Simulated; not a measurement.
# NiH2O2: the cost of one run

Program: an electronic-structure code. Level of theory: DFT PBE+U (U_eff = 6.2 eV on Ni 3d), scalar-relativistic, plane waves, PAW. These are calculated values, not measurements.

The runs add the D3(BJ) dispersion term to the functional named.

**1. The structure to begin with**

The structure is trigonal, space group P-3m1 (No. 164). Conventional cell: a = 3.198 Å, b = 3.198 Å, c = 4.497 Å, α = 90.00°, β = 90.00°, γ = 120.00°. Ni (site symmetry -3m) is surrounded by 6 O at 2.11 Å. H (site symmetry 3m) is surrounded by 1 O at 0.97 Å. O (site symmetry 3m) has 1 H at 0.97 Å as nearest neighbours.

Coordinates:

```cif
data_structure
_symmetry_space_group_name_H-M 'P-3m1'
_symmetry_Int_Tables_number 164
_cell_length_a 3.1976
_cell_length_b 3.1976
_cell_length_c 4.4973
_cell_angle_alpha 90.000
_cell_angle_beta 90.000
_cell_angle_gamma 120.000
_cell_volume 39.82
loop_
_atom_site_label
_atom_site_type_symbol
_atom_site_symmetry_multiplicity
_atom_site_Wyckoff_symbol
_atom_site_fract_x
_atom_site_fract_y
_atom_site_fract_z
_atom_site_occupancy
Ni1 Ni 1 a 0.00000 0.00000 0.00000 1
H1 H 2 d 0.33333 0.66667 0.44413 1
O1 O 2 d 0.33333 0.66667 0.22813 1
```

An earlier run at PBE+U (U_eff = 6.2 eV on Ni 3d) left this cell at 7.964 Å³/atom and 0.04 GPa (8×8×4 mesh).

**2. Coarse mesh, to find the state of the open shells**

input.yaml reads:

```yaml
crystal:
  lattice:
    - [3.1975793771, 0.0, 0.0]
    - [-1.5987896885, 2.7691849712, 0.0]
    - [0.0, 0.0, 8.9945841982]
  atoms:
    - { symbol: Ni, position: [0.0, 0.0, 0.0], spin: 2.0 }
    - { symbol: H, position: [0.3333333333, 0.6666666667, 0.22206263] }
    - { symbol: H, position: [0.6666666667, 0.3333333333, 0.27793737] }
    - { symbol: O, position: [0.3333333333, 0.6666666667, 0.1140626374] }
    - { symbol: O, position: [0.6666666667, 0.3333333333, 0.3859373626] }
    - { symbol: Ni, position: [0.0, 0.0, 0.5], spin: -2.0 }
    - { symbol: H, position: [0.3333333333, 0.6666666667, 0.72206263] }
    - { symbol: H, position: [0.6666666667, 0.3333333333, 0.77793737] }
    - { symbol: O, position: [0.3333333333, 0.6666666667, 0.6140626374] }
    - { symbol: O, position: [0.6666666667, 0.3333333333, 0.8859373626] }
basis:
  ecutwfc: 420
  ecutrho_ratio: 4
kpoints:
  mp_grid: { grid: [5, 5, 2] }
hamiltonian:
  xc: pbe
  hubbard: { sites: [{ species: Ni, l: d, u_eff: 6.2 }] }
  dispersion: d3bj
scf:
  occupations: { method: gaussian, width: 0.05 }
output:
  forces: true
  stress: true
  eigenvalues: true
  populations: true
  hubbard: { sites: [{ species: Ni, l: d }] }
magnetization:
  spin_polarized: true
```

Launch:

```bash
$ dft run input.yaml --threads 2 --pin off --max-ram 5120MiB --backend cpu --events-out ev --progress --plain --runs-dir out
```

**Question.** How long does this run take on 2 threads of AMD EPYC 9R45 (Zen 5), shared host, and how much memory does it need?

About 1.6 s, with a peak of 0.5 GiB.
